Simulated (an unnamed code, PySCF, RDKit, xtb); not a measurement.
# Which structure has the formula C2H5BrSn?, part 2 of 2

Only the formula C2H5BrSn is given. Aim: find the structure of lowest free energy at 600 K, then its properties.

xtb, the unnamed code and PySCF; isolated molecules. Earlier steps stand in the parts before.

### Step 10. c038a at MP2/def2-TZVPP

The input, input.yaml:

```yaml
crystal:
  periodic: [false, false, false]
  atoms:
    - {symbol: C, position_ang: [0.489195, -1.982094, 0.599926]}
    - {symbol: C, position_ang: [1.195227, -1.306887, 1.766004]}
    - {symbol: Br, position_ang: [-0.008062, 1.563735, 0.077110]}
    - {symbol: Sn, position_ang: [0.478377, 0.679105, 2.423668]}
    - {symbol: H, position_ang: [0.480965, -1.336429, -0.291315]}
    - {symbol: H, position_ang: [-0.560972, -2.217099, 0.836971]}
    - {symbol: H, position_ang: [0.976757, -2.931776, 0.322191]}
    - {symbol: H, position_ang: [1.193666, -1.943354, 2.669228]}
    - {symbol: H, position_ang: [2.262783, -1.129081, 1.528044]}
basis:
  gaussian:
    orbitals: def2-TZVPP
correlation:
  method: mp2
  frozen_orbitals: {Br: 9, C: 1, H: 0, Sn: 4}
```

On the command line:

```bash
$ dft run input.yaml --threads 2 --pin off --max-ram 4350MiB --events-out events.jsonl --progress --plain --runs-dir runs
```

Log:

```text
Warning: RAYON_NUM_THREADS=2 ignored (pool sized by the plan → 2); use --threads N
Functional definition: HF
  name "HF"
  exchange = exact_x
  correlation = 0
1559 factors; integrals over basis functions are off by at most 1.1e-3 eV
mean field evaluation 1: about -77943.1178 eV, gradient 3.5e1 eV
mean field evaluation 2: about -77943.2667 eV, gradient 3.5e1 eV
mean field evaluation 4: about -77946.7827 eV, gradient 3.4e0 eV
mean field evaluation 8: about -77946.8515 eV, gradient 3.4e-1 eV
mean field evaluation 16: about -77946.8523 eV, gradient 1.6e-6 eV
mean field -77946.85233593 eV, -2864.4939890713 hartree, gradient 1.6e-6 eV, S^2 0.000000; 0 other end points of the search recorded, 0 dependent functions left out
15 core orbitals not correlated: weight in the atoms' cores, before any rotation towards them, 1.000 or more for the frozen orbitals, at most 0.000 for the correlated occupied ones
reference -77946.85233593 eV, -2864.4939890713 hartree; 22, 22 occupied and 193, 193 virtual orbitals, 1559 factors
second order -25.47623599 eV of doubles, -0.00000000 eV of singles
Total energy: -77972.32857192 eV, -2865.4302234754 hartree
```

Run time: 6.9 s. Hardware: 2 threads of Intel Xeon Platinum 8375C at 2.90GHz (Ice Lake), shared host; peak memory 0.63 GiB.

### Step 11. c038b at CCSD(T)/def2-SVP

The input, input.yaml:

```yaml
crystal:
  periodic: [false, false, false]
  atoms:
    - {symbol: C, position_ang: [-0.973490, 1.236002, -1.522489]}
    - {symbol: C, position_ang: [-1.757188, 0.014711, -1.063708]}
    - {symbol: Br, position_ang: [-2.633559, -3.272093, -0.346584]}
    - {symbol: Sn, position_ang: [-0.703968, -1.909885, -1.313591]}
    - {symbol: H, position_ang: [-0.715096, 1.185362, -2.593319]}
    - {symbol: H, position_ang: [-1.540299, 2.171129, -1.378035]}
    - {symbol: H, position_ang: [-0.025852, 1.352506, -0.970755]}
    - {symbol: H, position_ang: [-2.032008, 0.075444, 0.004531]}
    - {symbol: H, position_ang: [-2.715171, -0.090194, -1.603792]}
basis:
  gaussian:
    orbitals: def2-SVP
correlation:
  method: ccsd_t
  frozen_orbitals: {Br: 9, C: 1, H: 0, Sn: 4}
```

On the command line:

```bash
$ dft run input.yaml --threads 2 --pin off --max-ram 4350MiB --events-out events.jsonl --progress --plain --runs-dir runs
```

Log, cut to the lines that bear on the results:

```text
Warning: RAYON_NUM_THREADS=2 ignored (pool sized by the plan → 2); use --threads N
Functional definition: HF
  name "HF"
[...]
1203 factors; integrals over basis functions are off by at most 1.3e-3 eV
[...]
mean field -77935.73093708 eV, -2864.0852852021 hartree, gradient 1.5e-6 eV, S^2 0.000000; 0 other end points of the search recorded, 0 dependent functions left out
15 core orbitals not correlated: weight in the atoms' cores, before any rotation towards them, 1.000 or more for the frozen orbitals, at most 0.000 for the correlated occupied ones
reference -77935.73093708 eV, -2864.0852852021 hartree; 22, 22 occupied and 74, 74 virtual orbitals, 1203 factors
second order -16.59671174 eV of doubles, -0.00000000 eV of singles
cycle   1  -17.19599921 eV  change   -6.0e-1 eV  update   9.2e-2
[...]
cycle   9  -17.71044864 eV  change   -3.6e-6 eV  update   2.9e-5
perturbative correction -0.50387761 eV, -0.0185171607 hartree
Total energy: -77953.94526333 eV, -2864.7546493456 hartree
```

It took 13 s on 2 threads of Intel Xeon Platinum 8375C at 2.90GHz (Ice Lake), shared host; peak memory 0.6 GiB.

### Step 12. The ranking

Energies in kcal/mol from c038a; G adds the thermal terms to the CCSD(T)/def2-SVP + MP2/def2-TZVPP - MP2/def2-SVP energy. The columns left of the relaxed level are at the tight-binding geometries.

```tsv
label	SMILES	spin	r2SCAN-D4/def2-SVP	PBE0-D3(BJ)/def2-SVP	HF/def2-SVP	MP2/def2-SVP	CCSD(T)/def2-SVP + MP2/def2-TZVPP - MP2/def2-SVP	G	share at equilibrium	T1
c038a	C[CH2][Sn][Br]	singlet	0.0	0.0	0.0	0.0	0.0	0.0	71.5 %	0.010
c038b	C[CH2][Sn][Br]	singlet	0.2	0.2	-0.6	0.1	0.0	1.1	28.5 %	0.009
c038at	C[CH2][Sn][Br]	triplet	36.5	36.0	24.4	37.5	40.0	38.3	< 0.1 %	0.014
```

Lowest found: c038a, `C[CH2][Sn][Br]`, a singlet of point group C1. Bond lengths: C1–C2 1.521 Å, C2–Sn4 2.211 Å, Br3–Sn4 2.555 Å, C1–H5 1.101 Å, C1–H6 1.102 Å, C1–H7 1.103 Å, C2–H8 1.105 Å, C2–H9 1.108 Å. Some angles: C1–C2–Sn4 118.4°, C2–Sn4–Br3 95.7°, C1–C2–H8 111.7°, C1–C2–H9 110.7°, Sn4–C2–H8 105.9°, Sn4–C2–H9 103.4°, C2–C1–H5 111.3°, C2–C1–H6 111.8°, C2–C1–H7 111.7°, H8–C2–H9 105.6°.

```xyz
9

C     0.4892   -1.9821    0.5999
C     1.1952   -1.3069    1.7660
Br   -0.0081    1.5637    0.0771
Sn    0.4784    0.6791    2.4237
H     0.4810   -1.3364   -0.2913
H    -0.5610   -2.2171    0.8370
H     0.9768   -2.9318    0.3222
H     1.1937   -1.9434    2.6692
H     2.2628   -1.1291    1.5280
```

### Step 13. Density, orbitals and dipole (PBE0/def2-TZVPD)

The input, input.yaml:

```yaml
crystal:
  periodic: [false, false, false]
  atoms:
    - symbol: C
      position_ang: [0.489195, -1.982094, 0.599926]
    - symbol: C
      position_ang: [1.195227, -1.306887, 1.766004]
    - symbol: Br
      position_ang: [-0.008062, 1.563735, 0.077110]
    - symbol: Sn
      position_ang: [0.478377, 0.679105, 2.423668]
    - symbol: H
      position_ang: [0.480965, -1.336429, -0.291315]
    - symbol: H
      position_ang: [-0.560972, -2.217099, 0.836971]
    - symbol: H
      position_ang: [0.976757, -2.931776, 0.322191]
    - symbol: H
      position_ang: [1.193666, -1.943354, 2.669228]
    - symbol: H
      position_ang: [2.262783, -1.129081, 1.528044]
basis:
  gaussian: {orbitals: def2-TZVPD}
hamiltonian: {xc: {name: PBE0}}
output: {forces: true, orbitals: {seedname: orbitals}}
```

On the command line:

```bash
$ dft run input.yaml --threads 2 --pin off --max-ram 4350MiB --events-out events.jsonl --progress --plain --runs-dir runs
```

Log, cut to the lines that bear on the results:

```text
Warning: RAYON_NUM_THREADS=2 ignored (pool sized by the plan → 2); use --threads N
Functional definition: PBE0
  name "PBE0"
[...]
1563 factors; their error is unknown
[...]
mean field -78025.01048272 eV, -2867.3662479883 hartree, gradient 2.9e-5 eV, S^2 0.000000; 0 other end points of the search recorded, 0 dependent functions left out
[...]
reference -78025.01052724 eV, -2867.3662496243 hartree; 37, 37 occupied and 195, 195 virtual orbitals, 1563 factors
Total energy: -78025.01052724 eV, -2867.3662496243 hartree
Atom 0 at     0.489195    -1.982094     0.599926 Å, force    -0.124178    -0.093659    -0.199423 eV/Å
Atom 1 at     1.195227    -1.306887     1.766004 Å, force     0.184129     0.018039     0.208513 eV/Å
Atom 2 at    -0.008062     1.563735     0.077110 Å, force     0.023039    -0.014285     0.151688 eV/Å
Atom 3 at     0.478377     0.679105     2.423668 Å, force     0.023699    -0.126609    -0.236152 eV/Å
Atom 4 at     0.480965    -1.336429    -0.291315 Å, force     0.007922    -0.179133     0.235670 eV/Å
Atom 5 at    -0.560972    -2.217099     0.836971 Å, force     0.261123     0.059436    -0.047568 eV/Å
Atom 6 at     0.976757    -2.931776     0.322191 Å, force    -0.111358     0.230987     0.072499 eV/Å
Atom 7 at     1.193666    -1.943354     2.669228 Å, force    -0.009567     0.148389    -0.230262 eV/Å
Atom 8 at     2.262783    -1.129081     1.528044 Å, force    -0.254810    -0.043164     0.045033 eV/Å
Dipole moment:     0.149255    -0.312622     0.515550 e Å
```

It took 8.7 s on 2 threads of Intel Xeon Platinum 8375C at 2.90GHz (Ice Lake), shared host; peak memory 0.77 GiB.

### Step 14. Frequencies after a tight-binding relaxation (GFN2-xTB)

The input, start.xyz:

```xyz
9
c038a
C      0.489195    -1.982094     0.599926
C      1.195227    -1.306887     1.766004
Br    -0.008062     1.563735     0.077110
Sn     0.478377     0.679105     2.423668
H      0.480965    -1.336429    -0.291315
H     -0.560972    -2.217099     0.836971
H      0.976757    -2.931776     0.322191
H      1.193666    -1.943354     2.669228
H      2.262783    -1.129081     1.528044
```

On the command line:

```bash
$ xtb start.xyz --gfn 2 --ohess tight
```

Log, cut to the lines that bear on the results:

```text
* xtb version 6.7.1
[...]
          :  # basis functions                  33          :
[...]
          :  # electrons                        24          :
[...]
          :  Hamiltonian                  GFN2-xTB          :
[...]
          :  net charge                          0          :
          :  unpaired electrons                  0          :
[...]
   *** convergence criteria satisfied after 16 iterations ***
[...]
   *** GEOMETRY OPTIMIZATION CONVERGED AFTER 11 ITERATIONS ***
[...]
   *** convergence criteria satisfied after 3 iterations ***
[...]
         ::                     SUMMARY                     ::
         :::::::::::::::::::::::::::::::::::::::::::::::::::::
         :: total energy             -13.085554467543 Eh    ::
         :: gradient norm              0.000157475597 Eh/a0 ::
         :: HOMO-LUMO gap              2.605438462758 eV    ::
         ::.................................................::
         :: SCC energy               -13.184727265335 Eh    ::
         :: -> isotropic ES            0.002852627737 Eh    ::
         :: -> anisotropic ES          0.003146951330 Eh    ::
         :: -> anisotropic XC         -0.008723414478 Eh    ::
         :: -> dispersion             -0.006232410743 Eh    ::
         :: repulsion energy           0.099172797792 Eh    ::
         :: add. restraining           0.000000000000 Eh    ::
         :: total charge               0.000000000000 e     ::
         :::::::::::::::::::::::::::::::::::::::::::::::::::::
[...]
        12        2.0000           -0.3711395             -10.0992 (HOMO)
        13                         -0.2753913              -7.4938 (LUMO)
[...]
molecular dipole:
                 x           y           z       tot (Debye)
 q only:        0.037       0.036       1.039
   full:        0.313      -0.554       2.731       7.127
molecular quadrupole (traceless):
[...]
          | TOTAL ENERGY              -13.085554467542 Eh   |
          | TOTAL ENTHALPY            -13.014692789889 Eh   |
          | TOTAL FREE ENERGY         -13.056198529502 Eh   |
          | GRADIENT NORM               0.000157563222 Eh/α |
[...]
```

### Step 15. Electronic excitations (TD-CAM-B3LYP/def2-SVPD)

An in-house driver calls PySCF's response routines at TD-CAM-B3LYP/def2-SVPD; it has no typed input.

Log:

```text
coarse grid: 38080 points
cycle   1  E = -2864.9740896432  dE = -2.172e+01  |g| = 2.891e+00  |ddm| = 1.063e+01
cycle   2  E = -2809.8700331333  dE =  5.510e+01  |g| = 9.344e+00  |ddm| = 1.018e+02
cycle   3  E = -2867.2295878031  dE = -5.736e+01  |g| = 8.539e-01  |ddm| = 1.018e+02
cycle   4  E = -2867.2647912006  dE = -3.520e-02  |g| = 7.791e-01  |ddm| = 2.541e+00
cycle   5  E = -2867.4091015136  dE = -1.443e-01  |g| = 1.050e-01  |ddm| = 8.768e-01
cycle   6  E = -2867.4132648652  dE = -4.163e-03  |g| = 4.472e-02  |ddm| = 2.301e-01
cycle   7  E = -2867.4137501641  dE = -4.853e-04  |g| = 1.563e-02  |ddm| = 7.257e-02
cycle   8  E = -2867.4138300776  dE = -7.991e-05  |g| = 3.873e-03  |ddm| = 2.895e-02
cycle   9  E = -2867.4138399074  dE = -9.830e-06  |g| = 1.252e-03  |ddm| = 1.063e-02
final grid: 76400 points
cycle  10  E = -2867.4138581235  dE = -2.136e-06  |g| = 8.959e-04  |ddm| = 5.547e-03
cycle  11  E = -2867.4138586672  dE = -5.436e-07  |g| = 7.290e-04  |ddm| = 3.102e-03
cycle  12  E = -2867.4138588785  dE = -2.114e-07  |g| = 2.091e-04  |ddm| = 1.207e-03
cycle  13  E = -2867.4138589779  dE = -9.940e-08  |g| = 1.177e-04  |ddm| = 1.276e-03
cycle  14  E = -2867.4138589946  dE = -1.670e-08  |g| = 3.046e-05  |ddm| = 6.256e-04
cycle  15  E = -2867.4138589952  dE = -5.866e-10  |g| = 8.688e-06  |ddm| = 8.036e-05
converged SCF energy = -2867.4138589952

Static polarisability (au): isotropic 92.603, principal 71.452 98.474 107.883

Singlet excitations
state   eV       nm        f      main configurations
  1   2.4392    508.3   0.01300   H->L 0.99
  2   4.2883    289.1   0.00317   H-1->L 0.95
  3   4.5655    271.6   0.00632   H-3->L 0.54, H-2->L 0.25, H->L+1 0.18
  4   4.5861    270.3   0.01568   H->L+1 0.44, H-3->L 0.41, H-2->L 0.13
  5   4.7849    259.1   0.10051   H-2->L 0.54, H->L+1 0.33
  6   6.0271    205.7   0.02885   H->L+2 0.89
  7   6.2243    199.2   0.04973   H-1->L+1 0.69, H->L+3 0.19
  8   6.2657    197.9   0.02889   H-2->L+1 0.84

Triplet excitations (Tamm-Dancoff, eV): 1.7121 3.9590 4.0345
```

The roots found:

```tsv
excited state	energy (eV)	strength
1	2.439	0.0130
2	4.288	0.0032
3	4.566	0.0063
4	4.586	0.0157
5	4.785	0.1005
6	6.027	0.0289
7	6.224	0.0497
8	6.266	0.0289
```

### Step 16. The cation at the same geometry (PBE0/def2-TZVPD)

The input, input.yaml:

```yaml
crystal:
  periodic: [false, false, false]
  atoms:
    - {symbol: C, position_ang: [0.489195, -1.982094, 0.599926]}
    - {symbol: C, position_ang: [1.195227, -1.306887, 1.766004]}
    - {symbol: Br, position_ang: [-0.008062, 1.563735, 0.077110]}
    - {symbol: Sn, position_ang: [0.478377, 0.679105, 2.423668]}
    - {symbol: H, position_ang: [0.480965, -1.336429, -0.291315]}
    - {symbol: H, position_ang: [-0.560972, -2.217099, 0.836971]}
    - {symbol: H, position_ang: [0.976757, -2.931776, 0.322191]}
    - {symbol: H, position_ang: [1.193666, -1.943354, 2.669228]}
    - {symbol: H, position_ang: [2.262783, -1.129081, 1.528044]}
basis:
  gaussian:
    orbitals: def2-TZVPD
total_charge: 1
hamiltonian:
  xc: pbe0
magnetization:
  spin_polarized: true
  initial_magnetization: 1
```

On the command line:

```bash
$ dft run input.yaml --threads 2 --pin off --max-ram 4350MiB --events-out events.jsonl --progress --plain --runs-dir runs
```

Log:

```text
Warning: RAYON_NUM_THREADS=2 ignored (pool sized by the plan → 2); use --threads N
Functional definition: PBE0
  name "PBE0"
  parameter a = 0.25
  parameter kappa = 0.804
  parameter beta = 0.06672455060314922
  exchange = (1 - a)*pbe_x(kappa = kappa, mu = beta*pi^2/3) + a*exact_x
  correlation = pbe_c(beta = beta)
1563 factors; their error is unknown
mean field evaluation 1: about -77997.2678 eV, gradient 6.0e1 eV
mean field evaluation 2: about -77870.7489 eV, gradient 1.3e2 eV
mean field evaluation 4: about -78016.0087 eV, gradient 8.6e0 eV
mean field evaluation 8: about -78016.3362 eV, gradient 4.2e-1 eV
mean field evaluation 16: about -78016.7146 eV, gradient 1.1e-3 eV
mean field -78016.71456598 eV, -2867.0613786712 hartree, gradient 1.7e-5 eV, S^2 0.759657; 0 other end points of the search recorded, 0 dependent functions left out
reference -78016.71460433 eV, -2867.0613800808 hartree; 37, 36 occupied and 195, 196 virtual orbitals, 1563 factors
Total energy: -78016.71460433 eV, -2867.0613800808 hartree
```

Run time: 12 s. Hardware: 2 threads of Intel Xeon Platinum 8375C at 2.90GHz (Ice Lake), shared host; peak memory 0.95 GiB.

Difference from the parent: 8.30 eV.

### Step 17. The anion at the same geometry (PBE0/def2-TZVPD)

input.yaml: that of step 16 with these lines changed.

```diff
@@ -15,5 +15,3 @@
     orbitals: def2-TZVPD
-total_charge: 1
-hamiltonian:
-  xc: pbe0
+total_charge: -1
 magnetization:
@@ -21 +19,5 @@
   initial_magnetization: 1
+scf:
+  lower_state_search: off
+hamiltonian:
+  xc: pbe0
```

On the command line:

```bash
$ dft run input.yaml --threads 2 --pin off --max-ram 4350MiB --events-out events.jsonl --progress --plain --runs-dir runs
```

Log, cut to the lines that bear on the results:

```text
Warning: RAYON_NUM_THREADS=2 ignored (pool sized by the plan → 2); use --threads N
Functional definition: PBE0
  name "PBE0"
[...]
1563 factors; their error is unknown
[...]
mean field -78026.20733983 eV, -2867.4102316757 hartree, gradient 4.4e-6 eV, S^2 0.755219; 0 other end points of the search recorded, 0 dependent functions left out
reference -78026.20738385 eV, -2867.4102332934 hartree; 38, 37 occupied and 194, 195 virtual orbitals, 1563 factors
Total energy: -78026.20738385 eV, -2867.4102332934 hartree
Checks for a lower state left out: stability, starts, cluster_reference, orbital_swaps, neighbouring_geometries, increment
```

Run time: 9.3 s. Hardware: 2 threads of Intel Xeon Platinum 8375C at 2.90GHz (Ice Lake), shared host; peak memory 0.85 GiB.

Parent less the species with the added electron: 1.20 eV.

### Step 18. The triplet at the same geometry (PBE0/def2-TZVPD)

input.yaml: that of step 17 with these lines changed.

```diff
@@ -13,11 +13,4 @@
 basis:
-  gaussian:
-    orbitals: def2-TZVPD
-total_charge: -1
-magnetization:
-  spin_polarized: true
-  initial_magnetization: 1
-scf:
-  lower_state_search: off
-hamiltonian:
-  xc: pbe0
+  gaussian: {orbitals: def2-TZVPD}
+magnetization: {spin_polarized: true, initial_magnetization: 2}
+hamiltonian: {xc: pbe0}
```

On the command line:

```bash
$ dft run input.yaml --threads 2 --pin off --max-ram 4350MiB --events-out events.jsonl --progress --plain --runs-dir runs
```

Log:

```text
Warning: RAYON_NUM_THREADS=2 ignored (pool sized by the plan → 2); use --threads N
Functional definition: PBE0
  name "PBE0"
  parameter a = 0.25
  parameter kappa = 0.804
  parameter beta = 0.06672455060314922
  exchange = (1 - a)*pbe_x(kappa = kappa, mu = beta*pi^2/3) + a*exact_x
  correlation = pbe_c(beta = beta)
1563 factors; their error is unknown
mean field evaluation 1: about -78013.0857 eV, gradient 4.4e1 eV
mean field evaluation 2: about -77985.4757 eV, gradient 7.9e1 eV
mean field evaluation 4: about -78022.7912 eV, gradient 4.9e0 eV
mean field evaluation 8: about -78022.9018 eV, gradient 2.8e-1 eV
mean field evaluation 16: about -78023.2778 eV, gradient 4.4e-3 eV
mean field -78023.27782670 eV, -2867.3025740540 hartree, gradient 1.7e-5 eV, S^2 2.007247; 0 other end points of the search recorded, 0 dependent functions left out
reference -78023.27787191 eV, -2867.3025757156 hartree; 38, 36 occupied and 194, 196 virtual orbitals, 1563 factors
Total energy: -78023.27787191 eV, -2867.3025757156 hartree
```

It took 14 s on 2 threads of Intel Xeon Platinum 8375C at 2.90GHz (Ice Lake), shared host; peak memory 0.96 GiB.

It lies 1.73 eV above the singlet.

### Step 19. Outcome

The summary covers parts 1 to 2.

| quantity | value |
| --- | --- |
| lowest structure found | C[CH2][Sn][Br], singlet, C1 |
| next finalist | C[CH2][Sn][Br], singlet, 1.1 kcal/mol higher in G |
| share at equilibrium, among the finalists | 71.5 % |
| funnel | 73 starts, 60 minima at GFN2-xTB, 7 screening runs, 3 relaxed, 3 ranked |
| harmonic wavenumbers, lowest and highest (PBE0-D3(BJ)/def2-SVP) | 20 and 3151 cm⁻¹ |
| rotational constants, same geometry | 0.09001, 0.04732, 0.03181 cm⁻¹ |
| dipole moment (PBE0/def2-TZVPD) | 2.98 D |
| HOMO energy (PBE0/def2-TZVPD) | -6.48 eV |
| LUMO energy (PBE0/def2-TZVPD) | -2.83 eV |
| HOMO–LUMO gap (PBE0/def2-TZVPD) | 3.65 eV |
| lowest excitation (TD-CAM-B3LYP/def2-SVPD) | 2.44 eV (f = 0.013) |
| strongest of the states computed, same level | 4.78 eV (f = 0.101) |
| lowest triplet excitation, same level, Tamm-Dancoff | 1.71 eV |
| vertical ionisation energy | 8.30 eV |
| vertical electron affinity | 1.20 eV |
| vertical triplet less singlet | +1.73 eV |

`C[CH2][Sn][Br]` comes out lowest. The next finalist is drawn with the same bonds. At 1.1 kcal/mol the two aren't resolved. The thermal terms turn the order: in electronic energy alone `C[CH2][Sn][Br]` is lowest. With modes this soft, harmonic terms can't settle so small a difference. r2SCAN-D4/def2-SVP, PBE0-D3(BJ)/def2-SVP, HF/def2-SVP and MP2/def2-SVP already put its bonding pattern lowest among the structures in one piece. Spin-orbit coupling, which matters for elements this heavy, is left out. The search is not exhaustive (a finite list of starts, one conformer a finalist), so a lower isomer can't be ruled out. Patterns outside the rules of the enumeration were met only by chance.
